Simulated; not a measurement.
# Monolayer SnO (puckered type, a generated structure) with one N in place of O in a 2 × 2 cell: simulated STM, part 2 of 3

Aim: relax monolayer SnO (puckered type, a generated structure) with one N in place of O in a 2 × 2 cell, then simulate its STM images at several biases.

DFT PBE+D3(BJ), scalar-relativistic, plane waves, PAW. Earlier steps stand in the parts before.

## (4) Relaxing the atoms

input.yaml

```yaml
crystal:
  lattice:
    - [7.7489701788, 0.0, 0.0]
    - [0.0, 6.7663649354, 0.0]
    - [0.0, 0.0, 19.678558792]
  atoms:
    - { symbol: Sn, position: [0.063062988, 0.125, 0.5680577989] }
    - { symbol: Sn, position: [0.063062988, 0.625, 0.5680577989] }
    - { symbol: Sn, position: [0.563062988, 0.125, 0.5680577989] }
    - { symbol: Sn, position: [0.563062988, 0.625, 0.5680577989] }
    - { symbol: Sn, position: [0.3130528912, 0.375, 0.4319422011] }
    - { symbol: Sn, position: [0.3130528912, 0.875, 0.4319422011] }
    - { symbol: Sn, position: [0.8130528912, 0.375, 0.4319422011] }
    - { symbol: Sn, position: [0.8130528912, 0.875, 0.4319422011] }
    - { symbol: "N", position: [0.2169491281, 0.375, 0.5341639878], spin: 1.0 }
    - { symbol: O, position: [0.2169491281, 0.875, 0.5341639878] }
    - { symbol: O, position: [0.7169491281, 0.375, 0.5341639878] }
    - { symbol: O, position: [0.7169491281, 0.875, 0.5341639878] }
    - { symbol: O, position: [0.4669349928, 0.125, 0.4658401425] }
    - { symbol: O, position: [0.4669349928, 0.625, 0.4658401425] }
    - { symbol: O, position: [0.9669349928, 0.125, 0.4658401425] }
    - { symbol: O, position: [0.9669349928, 0.625, 0.4658401425] }
basis:
  ecutwfc: 420.0
  fft_grid_basis: typed
kpoints:
  mp_grid: { grid: [4, 4, 1] }
hamiltonian:
  xc: pbe
  dispersion: d3bj
  pseudopotentials: { kind: paw }
scf:
  occupations: { method: gaussian, width: 0.05 }
output:
  forces: true
  eigenvalues: true
  populations: true
efield:
  axis: 3
  dipole_correction: true
  ramp_width: 0.04
magnetization:
  spin_polarized: true
relax:
  adjacent_minimum: "off"
  f_tol: 0.04
  max_steps: 40
```

Command:

```sh
> dft run input.yaml --threads 4 --pin off --max-ram 8847MiB --backend cpu --events-out ev --progress --plain --runs-dir out
```

Log:

```text
Warning: RAYON_NUM_THREADS=4 ignored (pool sized by the plan → 4); use --threads N
Engine: dft, aarch64-unknown-linux-gnu
Pseudopotentials: kind: paw
Pseudopotential: Sn, paw, valence charge 14, recommended cutoff 420 eV (normal), Sn.paw
Pseudopotential: N, paw, valence charge 5, recommended cutoff 420 eV (normal), N.paw
Pseudopotential: O, paw, valence charge 6, recommended cutoff 420 eV (normal), O.paw
Functional definition: PBE
  parameter kappa = 0.804
  parameter beta = 0.06672455060314922
  exchange = pbe_x(kappa = kappa, mu = beta*pi^2/3)
  correlation = pbe_c(beta = beta)
Crystal: 16 atoms, lattice volume = 1031.793 Å³
Basis set: ecut = 420 eV, 20111 PW (Γ), exchange–correlation on 108×96×270 points (8 copies of the dense FFT grid, shifted against one another)
Bands: 96, of which v1, the nominal top of the filled ones, is band 80 counted from 1 (79 counted from 0)
Symmetry: 2 space group operations
k-points: 9 of 16 (time reversal used)
Non-local potential: Sn, projectors of the file, l = 0: 2, l = 1: 2, l = 2: 2, l = 3: 2
Non-local potential: N, projectors of the file, l = 0: 2, l = 1: 2, l = 2: 1
Non-local potential: O, projectors of the file, l = 0: 2, l = 1: 2, l = 2: 1
PAW form: soft (Blöchl's): semilocal exchange-correlation on the pseudo side does not see the compensation charge
PAW one-centre angular grid: Sn, 590 points (default); XC on 64 Gauss nodes
PAW one-centre angular grid: N, 110 points (default); XC on 64 Gauss nodes
PAW one-centre angular grid: O, 110 points (default); XC on 64 Gauss nodes
Initial density: superposition of atomic densities (neutral atoms: chi_scale 0, normalization atom)
Starting moments: Σ|m| = 1 μB on 1 of 16 sites
Initial wavefunctions: pseudopotential atomic-orbital guess
Functional: x = pbe(κ = 0.804, μ = 0.2195149727645171), c = pbe(β = 0.06672455060314922)
SCF iter   1: F=—  HF=-52565.725619 eV  |F-HF|=—  |Δ(HF+E_count)|=         —  Δρ=3.77e-2 (↑3.50e-2 ↓3.77e-2)  dr2=6.93e1  dr2_m=2.45e-1  M=0.974 μB ∫|m|=1.098 μB  β_m=0.30  ethr=3.10e-3  p=-0.000 e·Å  D=-8.43e-8 V/Å  ΔV_dip=0.00 eV  dr2_dipole=3.09e-3  V_vac-E_F(+/−)=7.30/7.30 eV  ⟨swp⟩=6.9  Hψ=7375  notcnv=0  defer=1
efield: sawtooth ramp at fractional position 0.9800 (placed from the atoms, in the widest stretch of the axis that holds none; the zero of the levels goes with the place), width 0.0400; the density the first Hamiltonian is built on has a dipole p = -0.000 e·Å; the dipole correction subtracts the counter field D = -8.43e-8 V/Å, which shifts the + side's vacuum level by +0.00 eV against the − side's; the planar-averaged density in the ramp window peaks in size at 3.2e-7 e/Å³
preconditioner: auto → LDOS  [metal: Δε(μ)=0.002 eV  Ē_g=17.838 eV  σ=0.050 eV  W_gap=0.03  n_scr=136 (ndim 8)  ℏωp=14.6 eV  f_vac=0.650  D(μ)=6.71/eV (n_scr^D=22)]
spin=Collinear: LDOS preconditioning applied to the charge; magnetization (m = ρ↑ − ρ↓) channel mixes plain (no charge-response kernel on spin).
SCF iter   2: F=—  HF=-52554.726547 eV  |F-HF|=—  |Δ(HF+E_count)|=    1.10e1  Δρ=2.15e-2 (↑1.87e-2 ↓2.15e-2)  dr2=2.65e1  dr2_m=1.20e-1  M=0.980 μB ∫|m|=1.086 μB  β_m=0.30  ethr=3.10e-3  p=-0.003 e·Å  D=-5.24e-4 V/Å  ΔV_dip=0.01 eV  dr2_dipole=2.35e-4  V_vac-E_F(+/−)=6.55/6.54 eV  ⟨swp⟩=3.0  Hψ=2954  notcnv=0  defer=167  κ⁻¹=1.0e0(r=1)
SCF iter   3: F=—  HF=-52550.758986 eV  |F-HF|=—  |Δ(HF+E_count)|=    3.97e0  Δρ=1.34e-2 (↑1.10e-2 ↓1.34e-2)  dr2=9.49e0  dr2_m=6.07e-2  M=0.980 μB ∫|m|=1.071 μB  β_m=0.30  ethr=3.10e-3  p=-0.007 e·Å  D=-1.26e-3 V/Å  ΔV_dip=0.02 eV  dr2_dipole=2.81e-4  V_vac-E_F(+/−)=5.73/5.71 eV  ⟨swp⟩=2.9  Hψ=2922  notcnv=0  defer=163  κ⁻¹=3.7e-2(r=2)
SCF iter   4: F=—  HF=-52549.595504 eV  |F-HF|=—  |Δ(HF+E_count)|=    1.16e0  Δρ=8.88e-3 (↑7.88e-3 ↓8.88e-3)  dr2=3.59e0  dr2_m=2.94e-2  M=0.996 μB ∫|m|=1.080 μB  β_m=0.30  ethr=3.10e-3  p=0.003 e·Å  D=5.27e-4 V/Å  ΔV_dip=-0.01 eV  dr2_dipole=2.02e-2  V_vac-E_F(+/−)=5.27/5.28 eV  ⟨swp⟩=2.9  Hψ=2357  notcnv=0  defer=163  κ⁻¹=2.1e-3(r=3)
SCF iter   5: F=—  HF=-52549.474445 eV  |F-HF|=—  |Δ(HF+E_count)|=   1.21e-1  Δρ=7.14e-3 (↑6.50e-3 ↓7.14e-3)  dr2=2.58e0  dr2_m=2.01e-2  M=0.998 μB ∫|m|=1.072 μB  β_m=0.30  ethr=2.26e-3  p=0.018 e·Å  D=3.23e-3 V/Å  ΔV_dip=-0.06 eV  dr2_dipole=4.79e-2  V_vac-E_F(+/−)=4.93/5.00 eV  ⟨swp⟩=2.3  Hψ=2591  notcnv=0  defer=163  κ⁻¹=1.4e-3(r=4)
SCF iter   6: F=—  HF=-52549.246315 eV  |F-HF|=—  |Δ(HF+E_count)|=   2.28e-1  Δρ=4.26e-3 (↑4.02e-3 ↓4.26e-3)  dr2=1.02e0  dr2_m=1.46e-2  M=0.999 μB ∫|m|=1.079 μB  β_m=1.00  ethr=1.62e-3  p=0.018 e·Å  D=3.20e-3 V/Å  ΔV_dip=-0.06 eV  dr2_dipole=5.75e-2  V_vac-E_F(+/−)=5.02/5.09 eV  ⟨swp⟩=2.0  Hψ=2093  notcnv=0  defer=163  κ⁻¹=1.1e-3(r=5)
SCF iter   7: F=—  HF=-52549.180419 eV  |F-HF|=—  |Δ(HF+E_count)|=   6.59e-2  Δρ=2.12e-3 (↑2.12e-3 ↓1.93e-3)  dr2=2.44e-1  dr2_m=8.64e-3  M=1.000 μB ∫|m|=1.080 μB  β_m=1.00  ethr=6.41e-4  p=-0.012 e·Å  D=-2.07e-3 V/Å  ΔV_dip=0.04 eV  dr2_dipole=2.50e-2  V_vac-E_F(+/−)=5.08/5.04 eV  ⟨swp⟩=2.9  Hψ=2510  notcnv=0  defer=163  κ⁻¹=1.8e-4(r=6)
SCF iter   8: F=—  HF=-52549.188290 eV  |F-HF|=—  |Δ(HF+E_count)|=   7.87e-3  Δρ=1.64e-3 (↑1.64e-3 ↓1.45e-3)  dr2=8.77e-2  dr2_m=2.14e-3  M=1.000 μB ∫|m|=1.082 μB  β_m=1.00  ethr=1.53e-4  p=-0.040 e·Å  D=-6.94e-3 V/Å  ΔV_dip=0.14 eV  dr2_dipole=4.98e-3  V_vac-E_F(+/−)=5.16/5.02 eV  ⟨swp⟩=3.0  Hψ=2494  notcnv=0  defer=160  κ⁻¹=9.6e-5(r=7)
SCF iter   9: F=—  HF=-52549.187113 eV  |F-HF|=—  |Δ(HF+E_count)|=   1.18e-3  Δρ=7.55e-4 (↑6.91e-4 ↓7.55e-4)  dr2=1.08e-2  dr2_m=1.13e-3  M=1.000 μB ∫|m|=1.084 μB  β_m=1.00  ethr=5.51e-5  p=-0.058 e·Å  D=-1.01e-2 V/Å  ΔV_dip=0.20 eV  dr2_dipole=3.58e-5  V_vac-E_F(+/−)=5.13/4.93 eV  ⟨swp⟩=2.4  Hψ=2345  notcnv=0  defer=160  κ⁻¹=6.7e-5(r=8)
SCF iter  10: F=—  HF=-52549.190541 eV  |F-HF|=—  |Δ(HF+E_count)|=   3.43e-3  Δρ=3.56e-4 (↑2.35e-4 ↓3.56e-4)  dr2=2.82e-3  dr2_m=1.93e-4  M=1.000 μB ∫|m|=1.084 μB  β_m=1.20  ethr=6.81e-6  p=-0.054 e·Å  D=-9.49e-3 V/Å  ΔV_dip=0.19 eV  dr2_dipole=1.57e-5  V_vac-E_F(+/−)=5.11/4.93 eV  ⟨swp⟩=2.0  Hψ=2493  notcnv=0  defer=160
Mixer restart at iter 10: flushing history
spin-set hold released at iteration 10 (site moments contracting): the magnetisation degrees of freedom join the quasi-Newton model from the next iteration; the mixer history was flushed
SCF iter  11: F=—  HF=-52549.191272 eV  |F-HF|=—  |Δ(HF+E_count)|=   7.32e-4  Δρ=2.91e-4 (↑1.85e-4 ↓2.91e-4)  dr2=1.95e-3  dr2_m=5.60e-5  M=1.000 μB ∫|m|=1.085 μB  β_m=0.65  ethr=1.77e-6  p=-0.054 e·Å  D=-9.41e-3 V/Å  ΔV_dip=0.19 eV  dr2_dipole=3.59e-6  V_vac-E_F(+/−)=5.11/4.93 eV  ⟨swp⟩=2.0  Hψ=2149  notcnv=0  defer=160
density mixer auto → msr1: a metal under ldos (density of states about μ 0.54 of a free-electron gas's, 136 screened modes)
SCF iter  12: F=—  HF=-52549.191702 eV  |F-HF|=—  |Δ(HF+E_count)|=   4.30e-4  Δρ=9.74e-5 (↑9.74e-5 ↓9.57e-5)  dr2=4.44e-4  dr2_m=4.74e-5  M=1.000 μB ∫|m|=1.085 μB  β_m=0.76  ethr=1.23e-6  p=-0.051 e·Å  D=-9.00e-3 V/Å  ΔV_dip=0.18 eV  dr2_dipole=2.56e-5  V_vac-E_F(+/−)=5.11/4.93 eV  ⟨swp⟩=2.0  Hψ=2191  notcnv=0  defer=160
SCF iter  13: F=—  HF=-52549.191823 eV  |F-HF|=—  |Δ(HF+E_count)|=   1.20e-4  Δρ=9.02e-5 (↑3.92e-5 ↓9.02e-5)  dr2=1.26e-4  dr2_m=2.44e-5  M=1.000 μB ∫|m|=1.085 μB  β_m=0.88  ethr=2.79e-7  p=-0.050 e·Å  D=-8.85e-3 V/Å  ΔV_dip=0.17 eV  dr2_dipole=1.37e-6  V_vac-E_F(+/−)=5.10/4.93 eV  ⟨swp⟩=2.0  Hψ=2159  notcnv=0  defer=160
SCF iter  14: F=—  HF=-52549.191870 eV  |F-HF|=—  |Δ(HF+E_count)|=   4.77e-5  Δρ=8.66e-5 (↑3.71e-5 ↓8.66e-5)  dr2=1.74e-4  dr2_m=1.46e-5  M=1.000 μB ∫|m|=1.085 μB  β_m=0.94  ethr=7.93e-8  p=-0.050 e·Å  D=-8.83e-3 V/Å  ΔV_dip=0.17 eV  dr2_dipole=7.41e-7  V_vac-E_F(+/−)=5.10/4.93 eV  ⟨swp⟩=2.0  Hψ=2201  notcnv=0  defer=160
SCF iter  15: F=—  HF=-52549.191871 eV  |F-HF|=—  |Δ(HF+E_count)|=   1.09e-6  Δρ=7.70e-5 (↑3.19e-5 ↓7.70e-5)  dr2=1.93e-4  dr2_m=8.29e-6  M=1.000 μB ∫|m|=1.085 μB  β_m=0.97  ethr=7.93e-8  p=-0.050 e·Å  D=-8.80e-3 V/Å  ΔV_dip=0.17 eV  dr2_dipole=1.20e-6  V_vac-E_F(+/−)=5.10/4.93 eV  ⟨swp⟩=2.0  Hψ=2181  notcnv=0  defer=160
SCF iter  16: F=—  HF=-52549.191867 eV  |F-HF|=—  |Δ(HF+E_count)|=   4.59e-6  Δρ=5.85e-5 (↑3.26e-5 ↓5.85e-5)  dr2=1.55e-4  dr2_m=3.28e-6  M=1.000 μB ∫|m|=1.085 μB  β_m=0.99  ethr=7.93e-8  p=-0.050 e·Å  D=-8.78e-3 V/Å  ΔV_dip=0.17 eV  dr2_dipole=1.35e-6  V_vac-E_F(+/−)=5.10/4.93 eV  ⟨swp⟩=1.5  Hψ=1865  notcnv=0  defer=160
SCF iter  17: F=—  HF=-52549.191866 eV  |F-HF|=—  |Δ(HF+E_count)|=   7.98e-7  Δρ=3.08e-5 (↑3.08e-5 ↓2.35e-5)  dr2=4.94e-5  dr2_m=8.04e-7  M=1.000 μB ∫|m|=1.084 μB  β_m=0.84  ethr=7.93e-8  p=-0.050 e·Å  D=-8.72e-3 V/Å  ΔV_dip=0.17 eV  dr2_dipole=1.18e-7  V_vac-E_F(+/−)=5.10/4.93 eV  ⟨swp⟩=2.4  Hψ=2599  notcnv=0  defer=160
SCF iter  18: F=—  HF=-52549.191870 eV  |F-HF|=—  |Δ(HF+E_count)|=   4.57e-6  Δρ=1.76e-5 (↑1.37e-5 ↓1.76e-5)  dr2=1.21e-5  dr2_m=1.03e-6  M=1.000 μB ∫|m|=1.085 μB  β_m=0.81  ethr=2.52e-8  p=-0.049 e·Å  D=-8.68e-3 V/Å  ΔV_dip=0.17 eV  dr2_dipole=5.14e-7  V_vac-E_F(+/−)=5.10/4.93 eV  ⟨swp⟩=16.3  Hψ=8757  notcnv=0
SCF iter  19: F=—  HF=-52549.191873 eV  |F-HF|=—  |Δ(HF+E_count)|=   2.62e-6  Δρ=1.06e-5 (↑8.78e-6 ↓1.06e-5)  dr2=5.83e-6  dr2_m=3.87e-7  M=1.000 μB ∫|m|=1.085 μB  β_m=0.76  ethr=7.64e-9  p=-0.050 e·Å  D=-8.71e-3 V/Å  ΔV_dip=0.17 eV  dr2_dipole=4.19e-7  V_vac-E_F(+/−)=5.10/4.93 eV  ⟨swp⟩=7.7  Hψ=5613  notcnv=0
SCF iter  20: F=-52549.191874 eV  HF=-52549.191874 eV  |F-HF|=1.81e-7  |Δ(HF+E_count)|=   9.86e-7  Δρ=5.48e-6 (↑3.02e-6 ↓5.48e-6)  dr2=1.19e-6  dr2_m=1.01e-7  M=1.000 μB ∫|m|=1.085 μB  ethr=3.67e-9  p=-0.050 e·Å  D=-8.72e-3 V/Å  ΔV_dip=0.17 eV  dr2_dipole=1.65e-7  V_vac-E_F(+/−)=5.10/4.93 eV  ⟨swp⟩=6.9  Hψ=4968  notcnv=0
SCF 1 converged in 20 iterations: F = -52549.191874 eV  dr2 = 1.19e-6
relax step   1: F+E_penalty+E_count = -52549.19187389 eV  Δ(F+E_penalty+E_count) = +0.000e0 eV  max|allowed force component| = 7.852e-1 eV/Å  Δτ_max = 0.0000 Å  (20 SCF iters, dr2 threshold 4.00e-5 eV, accepted)
[... from here on, the SCF cycles and remarks between the steps are left out ...]
relax step   2: F+E_penalty+E_count = -52549.25869245 eV  Δ(F+E_penalty+E_count) = -6.682e-2 eV  max|allowed force component| = 4.191e-1 eV/Å  Δτ_max = 0.1818 Å  (9 SCF iters, dr2 threshold 3.85e-5 eV, accepted)
relax step   3: F+E_penalty+E_count = -52549.30418662 eV  Δ(F+E_penalty+E_count) = -4.549e-2 eV  max|allowed force component| = 1.949e-1 eV/Å  Δτ_max = 0.0590 Å  (9 SCF iters, dr2 threshold 1.10e-5 eV, accepted)
relax step   4: F+E_penalty+E_count = -52549.31335082 eV  Δ(F+E_penalty+E_count) = -9.164e-3 eV  max|allowed force component| = 2.011e-1 eV/Å  Δτ_max = 0.0795 Å  (9 SCF iters, dr2 threshold 8.21e-6 eV, accepted)
relax step   5: F+E_penalty+E_count = -52549.31937466 eV  Δ(F+E_penalty+E_count) = -6.024e-3 eV  max|allowed force component| = 7.521e-2 eV/Å  Δτ_max = 0.0332 Å  (8 SCF iters, dr2 threshold 8.75e-6 eV, accepted)
relax step   6: F+E_penalty+E_count = -52549.32045538 eV  Δ(F+E_penalty+E_count) = -1.081e-3 eV  max|allowed force component| = 5.139e-2 eV/Å  Δτ_max = 0.0213 Å  (10 SCF iters, accepted)
relax step   7: F+E_penalty+E_count = -52549.32140057 eV  Δ(F+E_penalty+E_count) = -9.452e-4 eV  max|allowed force component| = 1.749e-2 eV/Å  Δτ_max = 0.0121 Å  (9 SCF iters, accepted)
SCF converged after 9 iterations
Stability not checked: this state was not tested for a lower state beside it, because the mixer in use, unlike msr1, does not test its closes by its own steps (another_mixer; see scf.mixing.algorithm and scf.lower_state_search)
Magnetization: 1.0000 μB (80.0000 up, 79.0000 down)
Absolute magnetization: 1.0952 μB (∫|ρ↑−ρ↓|, with the PAW one-centre terms)
Spin contamination: 0.0040 ħ² per cell (⟨S²⟩ above its minimum at these occupations)
Per-site moments (μB) at R_I (Å): [(0.010699894911488683, 0.8904255102801103), (0.01069989491148877, 0.8904255102801101), (0.004504744033515758, 0.8911266012266905), (0.00450474403351582, 0.8911266012266913), (0.045591413920727804, 0.8594971196052702), (0.003673759678154059, 0.8782839849149712), (0.0005470506256931426, 0.8847474550186576), (0.0017444007286889403, 0.878208781522518), (0.28126799661047, 0.8594971196052702), (0.005679378218782747, 0.8782839849149712), (0.010757730078628706, 0.8847474550186576), (0.010564547879527854, 0.878208781522518), (0.04561950736150514, 0.8764593036262632), (0.04561950736150515, 0.8764593036262635), (0.032801118677914194, 0.8911165965058587), (0.032801118677914194, 0.8911165965058587)]
Free energy (F): -52549.321401 eV
Harris-Foulkes:  -52549.321401 eV  (|F-HF|=4.29e-9)
Internal energy: -52549.320937 eV  (E = F + TS)
E sigma→0 (E₀):  -52549.321169 eV
Entropy (-TS):   -0.000463 eV (-0.029 meV/atom)
Fermi energy:    -1.185354 eV
Dipole field:    D = -0.007974 V/Å  (p = -0.045467 e·Å, saw-weighted, corrected)
Work function:   Φ+ = 5.0323 eV   Φ− = 4.8755 eV
Levels:          The Fermi level and band energies are counted from a zero that moves with the ramp; work functions are not
--- Per-component energies (eV) ---
  E_band       = -2323.304804
  E_kinetic    = 2838.565641
  E_local      = -96449.167571  (includes V_loc(G=0)·N_el)
  E_nonlocal   = 125.356123
  E_hartree    = 47881.618244
  E_xc         = -3633.751701
  E_vxc        = -1497.790554  (∫ρ·V_xc dr)
  E_paw        = -34319.851166  (= ΣΔE_a)
  E_vpaw       = -3103.523008  (= ΣTr[D̂ρ^β])
  E_aug_tail   = 0.016924  (compensation charges beyond the density's cutoff)
  E_efield     = 0.000181  (sawtooth field / dipole correction)
  E_vefield    = 0.002050  (∫n·V_field dr)
  E_ewald      = 31010.304931
  E_disp       = -2.412544  (pairwise vdW)
  E_smearing   = -0.000463  (= −TS)
  E_closure    = -0.000000  (closes the sum)
  Σ components = -52549.321401   (vs F -52549.321401, Δ=0.00e0)
--- Forces (eV/Å), atoms counted from 1 ---
  atom   1  Sn     0.00728334    -0.00723121     0.01749411
  atom   2  Sn     0.00728334     0.00723121     0.01749411
  atom   3  Sn    -0.00280804    -0.00153488     0.00324900
  atom   4  Sn    -0.00280804     0.00153488     0.00324900
  atom   5  Sn     0.00992853    -0.00000000    -0.00288576
  atom   6  Sn     0.00359691    -0.00000000     0.01253775
  atom   7  Sn    -0.00362859     0.00000000     0.00146033
  atom   8  Sn    -0.00649200     0.00000000     0.00386415
  atom   9  N     -0.01027047    -0.00000000    -0.00024498
  atom  10  O     -0.00859253     0.00000000    -0.00035568
  atom  11  O     -0.00571609     0.00000000     0.00077958
  atom  12  O      0.00449806    -0.00000000     0.00604190
  atom  13  O     -0.00111428     0.00339354    -0.01443856
  atom  14  O     -0.00111428    -0.00339354    -0.01443856
  atom  15  O      0.00498737     0.00733831    -0.01688237
  atom  16  O      0.00498737    -0.00733831    -0.01688237
  max |Σ_I F_I| component: 4.16e-5 eV/Å
--- Band table (eV; the first three rows and the last of 18) ---
  k-point 0 ↑: bands = ["-22.3526", "-22.2588", "-22.1397", "-22.0769", "-22.0711", "-22.0395", "-21.9896", "-21.9430", "-21.9358", "-21.9315", "-21.8986", "-21.8239", "-21.7744", "-21.7677", "-21.7548", "-21.7483", "-21.7322", "-21.7196", "-21.7144", "-21.7101", "-21.7039", "-21.6871", "-21.6793", "-21.6672", "-21.6605", "-21.6505", "-21.6462", "-21.6383", "-21.6119", "-21.6055", "-21.5875", "-21.5523", "-21.5466", "-21.5286", "-21.5158", "-21.4927", "-21.4813", "-21.4259", "-21.4099", "-21.3740", "-19.7361", "-18.9195", "-18.6452", "-18.5469", "-18.3269", "-18.3055", "-18.0754", "-14.6177", "-8.4301", "-8.3269", "-8.2212", "-8.0963", "-8.0400", "-7.9118", "-7.8593", "-5.7549", "-5.2414", "-5.1016", "-5.0499", "-5.0418", "-4.8965", "-4.8495", "-4.7151", "-4.6394", "-4.2875", "-4.2385", "-4.0576", "-3.9574", "-3.9145", "-3.6414", "-3.3006", "-3.2782", "-2.8243", "-2.2507", "-1.9653", "-1.9274", "-1.8935", "-1.7485", "-1.5405", "-1.4717", "0.9629", "1.0952", "1.1364", "1.3994", "2.0014", "2.1409", "2.4630", "2.6976", "2.7609", "2.8363", "3.4090", "3.7487", "4.0013", "4.0644", "4.3947", "4.5460"]
[... 3 lines left out ...]
--- Relaxed structure (7 steps of the walk, 7 accepted, 0 SCFs on fresh bases) ---
  F+E_penalty+E_count = -52549.32140057 eV   max|allowed force component| = 1.749e-2 eV/Å
  atoms:
    - { symbol: Sn, position: [0.0639456406971301, 0.11993401339196405, 0.5688698894425974] }
    - { symbol: Sn, position: [0.0639456406971301, 0.6300659866080359, 0.5688698894425974] }
    - { symbol: Sn, position: [0.560247799666856, 0.12444860874879644, 0.5668247226765606] }
    - { symbol: Sn, position: [0.560247799666856, 0.6255513912512034, 0.5668247226765606] }
    - { symbol: Sn, position: [0.31130989412553434, 0.37500000000000006, 0.44122488315034664] }
    - { symbol: Sn, position: [0.31184858821341477, 0.8750000000000001, 0.43059201183225626] }
    - { symbol: Sn, position: [0.8157616881713905, 0.37500000000000006, 0.4325628701177467] }
    - { symbol: Sn, position: [0.8127155642270965, 0.8750000000000001, 0.4305602133989227] }
    - { symbol: N, position: [0.21431714060406612, 0.37500000000000006, 0.5399796882852163] }
    - { symbol: O, position: [0.22725423391159763, 0.8750000000000001, 0.5335341338730186] }
    - { symbol: O, position: [0.7152916965548378, 0.37500000000000006, 0.5341229440793995] }
    - { symbol: O, position: [0.7078894892105156, 0.8750000000000001, 0.530564398027429] }
    - { symbol: O, position: [0.4705179211652259, 0.1264489590863023, 0.4618130458821922] }
    - { symbol: O, position: [0.4705179211652259, 0.6235510409136977, 0.4618130458821922] }
    - { symbol: O, position: [0.9670944911615613, 0.121278818161817, 0.4659300312164819] }
    - { symbol: O, position: [0.9670944911615613, 0.628721181838183, 0.4659300312164819] }
--- Löwdin populations: 16 sites ---
  site symbol       q [e]    m [muB]
     0     Sn     13.1981     0.0402
     1     Sn     13.1981     0.0402
     2     Sn     13.1454     0.0240
     3     Sn     13.1454     0.0240
     4     Sn     13.0503     0.3052
     5     Sn     13.1474     0.0130
     6     Sn     13.1569     0.0004
     7     Sn     13.1541     0.0080
     8      N      5.8393     0.3545
     9      O      6.7725     0.0051
    10      O      6.7717     0.0105
    11      O      6.7718     0.0115
    12      O      6.7649     0.0461
    13      O      6.7649     0.0461
    14      O      6.7680     0.0341
    15      O      6.7680     0.0341
  spilling = 0.003668 (of n_electrons = 159.000000)
```

It took 8.2 min on 4 threads of Arm Neoverse V1, shared host; peak memory 2.9 GiB.

Step by step:

```
step  energy from step 1 (eV/cell)  largest force component (eV/Å)
   1                        0.0000                          0.7852
   2                       -0.0668                          0.4191
   3                       -0.1123                          0.1949
   4                       -0.1215                          0.2011
   5                       -0.1275                          0.0752
   6                       -0.1286                          0.0514
   7                       -0.1295                          0.0175
```

Step 1 is the start.

Read from this run: work function 5.03 eV (top face), 4.88 eV (bottom face); gap on the mesh 0.12 eV, too small against the smearing to count; dipole along +c -0.045 e·Å per cell.

(Continued in part 3 of 3.)
